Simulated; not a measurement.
**In2W: a trial structure relaxed**

Aim: relax In2W from this start, CaC2 type (I4/mmm, No. 139), and see where it ends.

Computed with an electronic-structure code (DFT PBE, scalar-relativistic, plane waves, PAW, unless a step's input says otherwise).

### Step 1. The system as given

It takes space group I4/mmm (No. 139, tetragonal). The conventional cell has a = 4.358 Å, b = 4.358 Å, c = 7.148 Å, α = 90.00°, β = 90.00°, γ = 90.00°. Around In (site symmetry 4mm) lie 1 In at 1.33 Å. W (site symmetry 4/mmm) has 10 In at 2.91 to 3.15 Å as nearest neighbours.

Coordinates:

```
CELL_PARAMETERS angstrom
-2.17908 2.17908 3.57392
2.17908 -2.17908 3.57392
2.17908 2.17908 -3.57392
ATOMIC_POSITIONS crystal
In 0.59300 0.59300 0.00000
In 0.40700 0.40700 0.00000
W 0.00000 0.00000 0.00000
```

### Step 2. Quick check of gap, pressure and forces

File input.yaml:

```yaml
crystal:
  lattice:
    - [-2.1790799305, 2.1790799305, 3.5739151559]
    - [2.1790799305, -2.1790799305, 3.5739151559]
    - [2.1790799305, 2.1790799305, -3.5739151559]
  atoms:
    - { symbol: In, position: [0.593, 0.593, 0.0] }
    - { symbol: In, position: [0.407, 0.407, 0.0] }
    - { symbol: W, position: [0.0, 0.0, 0.0] }
basis:
  ecutwfc: 420
kpoints:
  mp_grid: { grid: [6, 6, 6] }
hamiltonian:
  xc: pbe
scf:
  occupations: { method: gaussian, width: 0.1 }
  lower_state_search: "off"
output:
  forces: true
  stress: true
  eigenvalues: true
```

Started as:

```sh
> dft run input.yaml --threads 1 --pin off --max-ram 2560MiB --backend cpu --events-out ev --progress --plain --runs-dir out
```

What it wrote, shortened:

```text
Warning: RAYON_NUM_THREADS=1 ignored (pool sized by the plan → 1); use --threads N
[...]
Pseudopotentials: kind: paw
Pseudopotential: In, paw, valence charge 13, recommended cutoff 420 eV (normal), In.paw
Pseudopotential: W, paw, valence charge 14, recommended cutoff 420 eV (normal), W.paw
Functional definition: PBE
[...]
Crystal: 3 atoms, lattice volume = 67.881 Å³
Basis set: ecut = 420 eV, 1291 PW (Γ), exchange–correlation on 64×64×64 points (8 copies of the dense FFT grid, shifted against one another)
Bands: 24, of which v1, the nominal top of the filled ones, is band 20 counted from 1 (19 counted from 0)
Symmetry: 16 space group operations
Space group: I4/mmm (ITA 139), of the structure as read, at distance tolerance 4.1e-5 Å
k-points: 30 of 216
[...]
SCF iter   1: F=—  HF=-21571.163837 eV  |F-HF|=—  |Δ(HF+E_count)|=         —  Δρ=3.34e-1  dr2=1.64e2  ethr=1.77e-3  ⟨swp⟩=9.9  Hψ=5216  notcnv=0
[...]
SCF iter  10: F=-21519.196885 eV  HF=-21519.196885 eV  |F-HF|=5.53e-9  |Δ(HF+E_count)|=   1.13e-7  Δρ=1.12e-5  dr2=7.20e-8  ethr=2.50e-10  ⟨swp⟩=9.0  Hψ=5229  notcnv=0
[...]
SCF converged after 10 iterations
Free energy (F): -21519.196885 eV
[...]
E sigma→0 (E₀):  -21519.183696 eV
Entropy (-TS):   -0.026378 eV (-8.793 meV/atom)
Fermi energy:    13.023008 eV
[...]
--- Forces (eV/Å), atoms counted from 1 ---
  atom   1  In    -0.00000000     0.00000000   203.44328605
  atom   2  In     0.00000000    -0.00000000  -203.44328605
  atom   3  W      0.00000000     0.00000000     0.00000000
[...]
--- Stress (GPa, compression-positive) ---
      -13.708487       0.000000      -0.000000
        0.000000     -13.708487      -0.000000
       -0.000000      -0.000000     634.892892
  P = ⅓ Tr σ = 202.4920 GPa (2024.920 kbar)
--- Band table (eV; the first three rows and the last of 30) ---
  k-point 0: bands = ["-61.0559", "-25.3654", "-25.3654", "-25.0740", "-13.2420", "-13.2420", "-11.6324", "-6.8833", "-6.8319", "-2.7787", "-2.7469", "-0.0581", "0.3750", "0.3750", "3.4672", "11.4741", "11.9713", "12.2181", "12.2181", "12.6458", "13.2627", "13.2627", "13.5982", "16.1993"]
[...]
```

It took 4.5 s on 1 thread of Arm Neoverse V2, shared host; peak memory 0.35 GiB.

The probe gives pressure 202.5 GPa, largest force 203.44 eV/Å, gap on this mesh none (metal). Stress or forces are large, so a loose relaxation on a coarse mesh comes first.

### Step 3. Rough relaxation on the coarse mesh

Changes to input.yaml since step 2:

```diff
@@ -22 +22,6 @@
   eigenvalues: true
+relax:
+  adjacent_minimum: "off"
+  f_tol: 0.04
+  max_steps: 70
+  cell: { stress_tol: 0.4 }
```

Started as:

```sh
> dft run input.yaml --threads 1 --pin off --max-ram 2560MiB --backend cpu --events-out ev --progress --plain --runs-dir out
```

What it wrote:

```text
Warning: RAYON_NUM_THREADS=1 ignored (pool sized by the plan → 1); use --threads N
Engine: dft, aarch64-unknown-linux-gnu
[... 4 set-up lines as earlier in the session ...]
  parameter kappa = 0.804
  parameter beta = 0.06672455060314922
  exchange = pbe_x(kappa = kappa, mu = beta*pi^2/3)
  correlation = pbe_c(beta = beta)
Crystal: 3 atoms, lattice volume = 67.881 Å³
Basis set: ecut = 420 eV, 1291 PW (Γ), exchange–correlation on 64×64×64 points (8 copies of the dense FFT grid, shifted against one another)
Bands: 24, of which v1, the nominal top of the filled ones, is band 20 counted from 1 (19 counted from 0)
[... 2 set-up lines as earlier in the session ...]
k-points: 30 of 216
Non-local potential: In, projectors of the file, l = 0: 2, l = 1: 2, l = 2: 2, l = 3: 2
Non-local potential: W, projectors of the file, l = 0: 3, l = 1: 2, l = 2: 2, l = 3: 1
PAW form: soft (Blöchl's): semilocal exchange-correlation on the pseudo side does not see the compensation charge
PAW one-centre angular grid: In, 590 points (default); XC on 64 Gauss nodes
PAW one-centre angular grid: W, 590 points (default); XC on 64 Gauss nodes
Initial density: superposition of atomic densities (neutral atoms: chi_scale 0, normalization atom), corrected by the library's trained network
Initial wavefunctions: pseudopotential atomic-orbital guess
Functional: x = pbe(κ = 0.804, μ = 0.2195149727645171), c = pbe(β = 0.06672455060314922)
SCF iter   1: F=—  HF=-21571.164079 eV  |F-HF|=—  |Δ(HF+E_count)|=         —  Δρ=3.34e-1  dr2=1.64e2  ethr=1.77e-3  ⟨swp⟩=9.9  Hψ=5257  notcnv=0
preconditioner: auto → Kerker (q_TF=auto, 2.498 Å⁻¹)  [metal: Δε(μ)=0.020 eV  Ē_g=6.258 eV  σ=0.100 eV  W_gap=0.11  n_scr=14 (ndim 8)  ℏωp=14.3 eV  f_vac=0.000  D(μ)=4.41/eV (n_scr^D=58)]
SCF iter   2: F=—  HF=-21529.627265 eV  |F-HF|=—  |Δ(HF+E_count)|=    4.15e1  Δρ=1.44e-1  dr2=3.32e1  ethr=1.77e-3  ⟨swp⟩=6.9  Hψ=2889  notcnv=0  defer=2
SCF iter   3: F=—  HF=-21520.385178 eV  |F-HF|=—  |Δ(HF+E_count)|=    9.24e0  Δρ=5.27e-2  dr2=3.16e0  ethr=1.77e-3  ⟨swp⟩=6.0  Hψ=2201  notcnv=0  defer=1
SCF iter   4: F=—  HF=-21519.314456 eV  |F-HF|=—  |Δ(HF+E_count)|=    1.07e0  Δρ=2.22e-2  dr2=4.74e-1  ethr=1.77e-3  ⟨swp⟩=4.5  Hψ=1923  notcnv=0  defer=1
SCF iter   5: F=—  HF=-21519.198980 eV  |F-HF|=—  |Δ(HF+E_count)|=   1.15e-1  Δρ=7.42e-3  dr2=4.96e-2  ethr=1.19e-3  ⟨swp⟩=3.4  Hψ=1068  notcnv=0
SCF iter   6: F=—  HF=-21519.196749 eV  |F-HF|=—  |Δ(HF+E_count)|=   2.23e-3  Δρ=2.65e-3  dr2=9.84e-3  ethr=1.24e-4  ⟨swp⟩=2.1  Hψ=1048  notcnv=0
SCF iter   7: F=—  HF=-21519.196786 eV  |F-HF|=—  |Δ(HF+E_count)|=   3.62e-5  Δρ=8.85e-4  dr2=8.55e-4  ethr=2.46e-5  ⟨swp⟩=2.1  Hψ=993  notcnv=0
SCF iter   8: F=—  HF=-21519.196893 eV  |F-HF|=—  |Δ(HF+E_count)|=   1.08e-4  Δρ=2.42e-4  dr2=3.66e-5  ethr=2.14e-6  ⟨swp⟩=2.0  Hψ=1076  notcnv=0
SCF iter   9: F=—  HF=-21519.196885 eV  |F-HF|=—  |Δ(HF+E_count)|=   8.09e-6  Δρ=8.12e-5  dr2=6.14e-6  ethr=9.15e-8  ⟨swp⟩=2.0  Hψ=1080  notcnv=0
SCF iter  10: F=-21519.196885 eV  HF=-21519.196885 eV  |F-HF|=8.26e-9  |Δ(HF+E_count)|=   3.74e-8  Δρ=1.07e-5  dr2=7.22e-8  ethr=2.50e-10  ⟨swp⟩=9.2  Hψ=5226  notcnv=0
SCF 1 converged in 10 iterations: F = -21519.196885 eV  dr2 = 7.22e-8
relax step   1: F+E_penalty+E_count = -21519.19688533 eV  Δ(F+E_penalty+E_count) = +0.000e0 eV  max|allowed force component| = 2.034e2 eV/Å  Δτ_max = 0.0000 Å  P = +202.492 GPa  Ω = 67.881 Å³  (10 SCF iters, dr2 threshold 1.00e-7 eV, accepted)
Crystal: 3 atoms, lattice volume = 68.858 Å³
Basis set: ecut = 420 eV, 1325 PW (Γ), exchange–correlation on 64×64×64 points (8 copies of the dense FFT grid, shifted against one another)
Initial density: handed on by an earlier stage of this run
Initial wavefunctions: those handed on with the density
iter 1 solved again at ethr=2.32e-3 eV; its pass at ethr=3.10e-3 eV (dr2=9.28e-1 eV) is discarded
SCF iter   1: F=—  HF=-21564.617882 eV  |F-HF|=—  |Δ(HF+E_count)|=         —  Δρ=4.80e-2  dr2=9.28e-1  ethr=2.32e-3  ⟨swp⟩=1.0  Hψ=4876  notcnv=0
preconditioner: auto → Kerker (q_TF=auto, 2.492 Å⁻¹)  [metal: Δε(μ)=0.029 eV  Ē_g=12.524 eV  σ=0.100 eV  W_gap=0.16  n_scr=14 (ndim 8)  ℏωp=25.3 eV  f_vac=0.000  D(μ)=5.12/eV (n_scr^D=60)]
SCF iter   2: F=—  HF=-21564.046885 eV  |F-HF|=—  |Δ(HF+E_count)|=   5.71e-1  Δρ=1.94e-2  dr2=1.16e-1  ethr=2.32e-3  ⟨swp⟩=2.7  Hψ=1345  notcnv=0
SCF iter   3: F=—  HF=-21563.989242 eV  |F-HF|=—  |Δ(HF+E_count)|=   5.76e-2  Δρ=4.38e-3  dr2=7.07e-3  ethr=2.89e-4  ⟨swp⟩=2.2  Hψ=1518  notcnv=0
SCF iter   4: F=—  HF=-21563.989083 eV  |F-HF|=—  |Δ(HF+E_count)|=   1.59e-4  Δρ=6.00e-4  dr2=4.35e-4  ethr=1.77e-5  ⟨swp⟩=2.1  Hψ=1178  notcnv=0
SCF iter   5: F=—  HF=-21563.989049 eV  |F-HF|=—  |Δ(HF+E_count)|=   3.44e-5  Δρ=2.09e-4  dr2=4.49e-5  ethr=1.09e-6  ⟨swp⟩=2.3  Hψ=994  notcnv=0
SCF iter   6: F=—  HF=-21563.988915 eV  |F-HF|=—  |Δ(HF+E_count)|=   1.34e-4  Δρ=6.57e-5  dr2=4.45e-6  ethr=1.12e-7  ⟨swp⟩=2.7  Hψ=1222  notcnv=0
SCF iter   7: F=-21563.988915 eV  HF=-21563.988915 eV  |F-HF|=3.03e-8  |Δ(HF+E_count)|=   3.40e-7  Δρ=1.93e-5  dr2=2.85e-7  ethr=7.50e-10  ⟨swp⟩=5.2  Hψ=3483  notcnv=0
SCF 2 converged in 7 iterations: F = -21563.988915 eV  dr2 = 2.85e-7
relax step   2: F+E_penalty+E_count = -21563.98891513 eV  Δ(F+E_penalty+E_count) = -4.479e1 eV  max|allowed force component| = 4.799e1 eV/Å  Δτ_max = 0.1949 Å  P = +60.075 GPa  Ω = 68.858 Å³  energy of the carried Pulay correction = -2.026e-2 eV  (7 SCF iters, dr2 threshold 3.00e-7 eV, accepted)
Crystal: 3 atoms, lattice volume = 70.119 Å³
Basis set: ecut = 420 eV, 1357 PW (Γ), exchange–correlation on 64×64×64 points (8 copies of the dense FFT grid, shifted against one another)
iter 1 solved again at ethr=1.21e-4 eV; its pass at ethr=3.10e-3 eV (dr2=4.82e-2 eV) is discarded
SCF iter   1: F=—  HF=-21570.077286 eV  |F-HF|=—  |Δ(HF+E_count)|=         —  Δρ=1.04e-2  dr2=4.79e-2  ethr=1.21e-4  ⟨swp⟩=1.2  Hψ=4444  notcnv=0
preconditioner: auto → Kerker (q_TF=auto, 2.485 Å⁻¹)  [metal: Δε(μ)=0.013 eV  Ē_g=12.416 eV  σ=0.100 eV  W_gap=0.08  n_scr=14 (ndim 8)  ℏωp=25.1 eV  f_vac=0.000  D(μ)=4.64/eV (n_scr^D=60)]
SCF iter   2: F=—  HF=-21570.059332 eV  |F-HF|=—  |Δ(HF+E_count)|=   1.80e-2  Δρ=4.46e-3  dr2=8.44e-3  ethr=1.20e-4  ⟨swp⟩=2.0  Hψ=1166  notcnv=0
SCF iter   3: F=—  HF=-21570.057112 eV  |F-HF|=—  |Δ(HF+E_count)|=   2.22e-3  Δρ=8.64e-4  dr2=4.29e-4  ethr=2.11e-5  ⟨swp⟩=2.0  Hψ=1117  notcnv=0
SCF iter   4: F=—  HF=-21570.057089 eV  |F-HF|=—  |Δ(HF+E_count)|=   2.31e-5  Δρ=1.41e-4  dr2=2.13e-5  ethr=1.07e-6  ⟨swp⟩=2.0  Hψ=839  notcnv=0
SCF iter   5: F=—  HF=-21570.057068 eV  |F-HF|=—  |Δ(HF+E_count)|=   2.14e-5  Δρ=3.69e-5  dr2=1.35e-6  ethr=5.33e-8  ⟨swp⟩=2.3  Hψ=998  notcnv=0
SCF iter   6: F=-21570.057068 eV  HF=-21570.057068 eV  |F-HF|=2.46e-9  |Δ(HF+E_count)|=   3.63e-7  Δρ=1.34e-5  dr2=1.64e-7  ethr=7.50e-10  ⟨swp⟩=6.6  Hψ=3115  notcnv=0
SCF 3 converged in 6 iterations: F = -21570.057068 eV  dr2 = 1.64e-7
relax step   3: F+E_penalty+E_count = -21570.05706809 eV  Δ(F+E_penalty+E_count) = -6.068e0 eV  max|allowed force component| = 2.693e1 eV/Å  Δτ_max = 0.0356 Å  P = +31.057 GPa  Ω = 70.119 Å³  energy of the carried Pulay correction = -4.573e-2 eV  (6 SCF iters, dr2 threshold 3.00e-7 eV, accepted)
[... from here on, the SCF cycles and remarks between the steps are left out ...]
relax step   4: F+E_penalty+E_count = -21574.81231150 eV  Δ(F+E_penalty+E_count) = -4.755e0 eV  max|allowed force component| = 1.166e1 eV/Å  Δτ_max = 0.0654 Å  P = +13.878 GPa  Ω = 66.205 Å³  energy of the carried Pulay correction = +3.594e-2 eV  (7 SCF iters, dr2 threshold 3.00e-7 eV, accepted)
relax step   5: F+E_penalty+E_count = -21576.85305995 eV  Δ(F+E_penalty+E_count) = -2.041e0 eV  max|allowed force component| = 5.462e0 eV/Å  Δτ_max = 0.0563 Å  P = +10.658 GPa  Ω = 61.567 Å³  energy of the carried Pulay correction = +1.438e-1 eV  (7 SCF iters, dr2 threshold 3.00e-7 eV, accepted)
relax step   6: F+E_penalty+E_count = -21577.68198380 eV  Δ(F+E_penalty+E_count) = -8.289e-1 eV  max|allowed force component| = 2.624e0 eV/Å  Δτ_max = 0.0431 Å  P = +9.472 GPa  Ω = 59.361 Å³  energy of the carried Pulay correction = +1.999e-1 eV  (6 SCF iters, dr2 threshold 3.00e-7 eV, accepted)
relax step   7: F+E_penalty+E_count = -21577.96233747 eV  Δ(F+E_penalty+E_count) = -2.804e-1 eV  max|allowed force component| = 1.136e0 eV/Å  Δτ_max = 0.0308 Å  P = +0.710 GPa  Ω = 62.193 Å³  energy of the carried Pulay correction = +1.284e-1 eV  (6 SCF iters, dr2 threshold 3.00e-7 eV, accepted)
relax step   8: F+E_penalty+E_count = -21578.09575723 eV  Δ(F+E_penalty+E_count) = -1.334e-1 eV  max|allowed force component| = 2.372e-2 eV/Å  Δτ_max = 0.0491 Å  P = -0.761 GPa  Ω = 61.554 Å³  energy of the carried Pulay correction = +1.441e-1 eV  (6 SCF iters, dr2 threshold 3.00e-7 eV, accepted)
relax step   9: F+E_penalty+E_count = -21578.11506738 eV  Δ(F+E_penalty+E_count) = -1.931e-2 eV  max|allowed force component| = 3.678e-2 eV/Å  Δτ_max = 0.0013 Å  P = +0.200 GPa  Ω = 60.849 Å³  energy of the carried Pulay correction = +1.617e-1 eV  (5 SCF iters, dr2 threshold 3.00e-7 eV, accepted)
relax step  10: F+E_penalty+E_count = -21578.22164868 eV  Δ(F+E_penalty+E_count) = -1.066e-1 eV  max|allowed force component| = 5.364e-3 eV/Å  Δτ_max = 0.0000 Å  P = -1.317 GPa  Ω = 60.849 Å³  stress off target by 3.47e0 GPa  SCF on the basis re-selected at this cell (its energy is not comparable with the rows above)  (6 SCF iters)
relax step  11: F+E_penalty+E_count = -21578.29299130 eV  Δ(F+E_penalty+E_count) = -7.134e-2 eV  max|allowed force component| = 9.845e-2 eV/Å  Δτ_max = 0.0085 Å  P = -0.571 GPa  Ω = 60.370 Å³  energy of the carried Pulay correction = +1.473e-4 eV  (5 SCF iters, dr2 threshold 3.00e-7 eV, accepted)
relax step  12: F+E_penalty+E_count = -21578.30044926 eV  Δ(F+E_penalty+E_count) = -7.458e-3 eV  max|allowed force component| = 9.384e-3 eV/Å  Δτ_max = 0.0182 Å  P = -0.355 GPa  Ω = 60.542 Å³  energy of the carried Pulay correction = +6.156e-5 eV  (6 SCF iters, dr2 threshold 3.00e-7 eV, accepted)
relax step  13: F+E_penalty+E_count = -21578.30145488 eV  Δ(F+E_penalty+E_count) = -1.006e-3 eV  max|allowed force component| = 3.152e-3 eV/Å  Δτ_max = 0.0041 Å  P = -0.028 GPa  Ω = 60.297 Å³  energy of the carried Pulay correction = +1.595e-4 eV  (5 SCF iters, dr2 threshold 3.00e-7 eV, accepted)
Basis set: ecut = 420 eV, 1177 PW (Γ), exchange–correlation on 80×80×80 points (8 copies of the dense FFT grid, shifted against one another)
iter 1 solved again at ethr=2.94e-8 eV; its pass at ethr=3.10e-3 eV (dr2=1.18e-5 eV) is discarded
SCF iter   1: F=—  HF=-21578.301287 eV  |F-HF|=—  |Δ(HF+E_count)|=         —  Δρ=1.40e-4  dr2=1.09e-6  ethr=2.94e-8  ⟨swp⟩=3.2  Hψ=5243  notcnv=0
preconditioner: auto → Kerker (q_TF=auto, 2.548 Å⁻¹)  [metal: Δε(μ)=0.041 eV  Ē_g=12.347 eV  σ=0.100 eV  W_gap=0.22  n_scr=14 (ndim 8)  ℏωp=27.1 eV  f_vac=0.000  D(μ)=1.47/eV (n_scr^D=10)]
SCF iter   2: F=—  HF=-21578.301298 eV  |F-HF|=—  |Δ(HF+E_count)|=   1.05e-5  Δρ=7.36e-5  dr2=3.12e-7  ethr=2.72e-9  ⟨swp⟩=1.4  Hψ=902  notcnv=0
SCF iter   3: F=—  HF=-21578.301302 eV  |F-HF|=—  |Δ(HF+E_count)|=   4.19e-6  Δρ=2.89e-6  dr2=2.14e-9  ethr=7.80e-10  ⟨swp⟩=2.1  Hψ=1147  notcnv=0
SCF iter   4: F=-21578.301302 eV  HF=-21578.301302 eV  |F-HF|=3.09e-10  |Δ(HF+E_count)|=  5.09e-10  Δρ=7.26e-7  dr2=1.60e-10  ethr=4.80e-12  ⟨swp⟩=4.9  Hψ=2856  notcnv=0
SCF 14 converged in 4 iterations: F = -21578.301302 eV  dr2 = 1.60e-10
relax step  14: F+E_penalty+E_count = -21578.30130212 eV  Δ(F+E_penalty+E_count) = +1.528e-4 eV  max|allowed force component| = 3.130e-3 eV/Å  Δτ_max = 0.0000 Å  P = -0.038 GPa  Ω = 60.297 Å³  stress off target by 7.24e-2 GPa  SCF on the basis re-selected at this cell (its energy is not comparable with the rows above)  (4 SCF iters)
basis re-selected at this cell: Δ(F+E_penalty+E_count) = +1.528e-4 eV, ΔP = -0.010 GPa vs the last step (what re-selecting the basis moved, of the pressure what is left beyond the Pulay correction that the steps carried, after the strain that the cell walked since its last selection, with what the two solves' SCF thresholds leave and, on support functions, any second-order correction that the steps lacked; it is no measure of the basis error at this ecutwfc). The dense FFT grid was sized anew with the basis: this SCF ran on 40×40×40 points, the steps before it on 36×36×36, so part of this shift can come from that change (see relax.cell in the input reference). This SCF's stress stands 7.24e-2 GPa from its target on what of the cell is left free (relax.cell.stress_tol is 4.00e-1 GPa) and its largest allowed force component is 3.13e-3 eV/Å (relax.f_tol is 4.00e-2 eV/Å): within both
SCF converged after 4 iterations
Free energy (F): -21578.301302 eV
Harris-Foulkes:  -21578.301302 eV  (|F-HF|=3.09e-10)
Internal energy: -21578.293947 eV  (E = F + TS)
E sigma→0 (E₀):  -21578.297625 eV
Entropy (-TS):   -0.007355 eV (-2.452 meV/atom)
Fermi energy:    14.628309 eV
--- Per-component energies (eV) ---
  E_band       = -103.492448
  E_kinetic    = 935.729559
  E_local      = -2616.391489  (includes V_loc(G=0)·N_el)
  E_nonlocal   = 736.020934
  E_hartree    = 1005.080692
  E_xc         = -697.077762
  E_vxc        = -437.003203  (∫ρ·V_xc dr)
  E_paw        = -16872.496543  (= ΣΔE_a)
  E_vpaw       = -732.009638  (= ΣTr[D̂ρ^β])
  E_aug_tail   = -0.000006  (compensation charges beyond the density's cutoff)
  E_ewald      = -4069.159332
  E_smearing   = -0.007355  (= −TS)
  E_closure    = -0.000000  (closes the sum)
  Σ components = -21578.301302   (vs F -21578.301302, Δ=0.00e0)
--- Forces (eV/Å), atoms counted from 1 ---
  atom   1  In    -0.00000000    -0.00000000    -0.00312951
  atom   2  In     0.00000000    -0.00000000     0.00312951
  atom   3  W     -0.00000000     0.00000000     0.00000000
  max |Σ_I F_I| component: 9.37e-17 eV/Å
--- Stress (GPa, compression-positive) ---
       -0.021210       0.000000       0.000000
        0.000000      -0.021210      -0.000000
       -0.000000      -0.000000      -0.072388
  P = ⅓ Tr σ = -0.0383 GPa (-0.383 kbar)
--- Band table (eV; the first three rows and the last of 30) ---
  k-point 0: bands = ["-59.0085", "-23.2897", "-23.1762", "-23.1762", "0.4221", "0.5730", "0.5989", "0.6090", "0.6090", "0.6103", "0.6639", "0.7883", "0.7883", "0.8825", "4.7170", "10.7251", "12.3329", "13.1889", "14.2618", "14.2618", "15.9037", "17.1920", "20.3984", "20.3984"]
  k-point 1: bands = ["-59.0077", "-23.2863", "-23.1925", "-23.1918", "0.4787", "0.4875", "0.5991", "0.6165", "0.6187", "0.6697", "0.6734", "0.7195", "0.8262", "0.8894", "5.5204", "11.4684", "11.9045", "13.4238", "13.4315", "14.6650", "15.3535", "17.1191", "17.8494", "19.1463"]
  k-point 2: bands = ["-59.0060", "-23.2802", "-23.2235", "-23.2228", "0.3235", "0.4908", "0.5300", "0.5435", "0.6773", "0.7205", "0.7803", "0.7997", "0.8741", "0.9563", "7.7459", "11.5760", "11.9415", "12.0600", "14.1380", "14.1787", "14.4363", "17.3044", "18.2088", "18.5707"]
  k-point 29: bands = ["-59.0085", "-23.2904", "-23.1761", "-23.1761", "0.2903", "0.3749", "0.4920", "0.4920", "0.6053", "0.7115", "0.8490", "0.9091", "0.9091", "0.9302", "6.4713", "6.6985", "13.1837", "14.3222", "14.9587", "14.9587", "15.9000", "17.3286", "17.3286", "19.5009"]
--- Relaxed structure (12 steps of the walk, 12 accepted, 2 SCFs on fresh bases) ---
  F+E_penalty+E_count = -21578.30130212 eV   max|allowed force component| = 3.130e-3 eV/Å   (the final SCF, on the basis selected at the relaxed cell)
  cell:  # Å, volume = 60.2965 Å³
    - [-1.7601907770558127, 1.7601907770558127, 4.865335466124806]
    - [1.7601907770558127, -1.7601907770558127, 4.865335466124806]
    - [1.7601907770558127, 1.7601907770558127, -4.865335466124806]
  atoms:
    - { symbol: In, position: [0.6561437662985401, 0.6561437662985401, 2.683405537512503e-34] }
    - { symbol: In, position: [0.3438562337014598, 0.3438562337014598, 1.6092507905094283e-34] }
    - { symbol: W, position: [4.5302565215410004e-18, 4.530256521540998e-18, -1.782832661117669e-33] }
```

Wall time 46 s (1 thread of Arm Neoverse V2, shared host); peak memory 0.39 GiB.

Step by step:

```csv
step,E - E(step 1) (eV/cell),largest force component (eV/Å),pressure (GPa),volume (Å³)
1,0.0000,203.4432,202.49,67.88
2,-44.7920,47.9898,60.07,68.86
3,-50.8602,26.9338,31.06,70.12
4,-55.6154,11.6560,13.88,66.20
5,-57.6562,5.4621,10.66,61.57
6,-58.4851,2.6239,9.47,59.36
7,-58.7655,1.1359,0.71,62.19
8,-58.8989,0.0237,-0.76,61.55
9,-58.9182,0.0368,0.20,60.85
10,-59.0248,0.0054,-1.32,60.85
11,-59.0961,0.0984,-0.57,60.37
12,-59.1036,0.0094,-0.36,60.54
13,-59.1046,0.0032,-0.03,60.30
14,-59.1044,0.0031,-0.04,60.30
```

Step 1 is the start. Steps 10, 14 each repeat the geometry before them on a plane-wave basis chosen anew, so the energy can jump there without any move.

Lengths and angles in the start's conventional setting:

|  | before | after | change |
| --- | --- | --- | --- |
| a (Å) | 4.358 | 3.520 | -19.2 % |
| b (Å) | 4.358 | 3.520 | -19.2 % |
| c (Å) | 7.148 | 9.731 | +36.1 % |
| volume (Å³/atom) | 22.63 | 20.10 | -11.2 % |
| shortest distance (Å) | 1.329 | 2.916 | +119.4 % |
| space group (0.01 Å) | I4/mmm | I4/mmm | same |

Forces and stress were held to the start's 16 operations: a distortion of lower symmetry was not tested.

(Continued in part 2 of 2.)
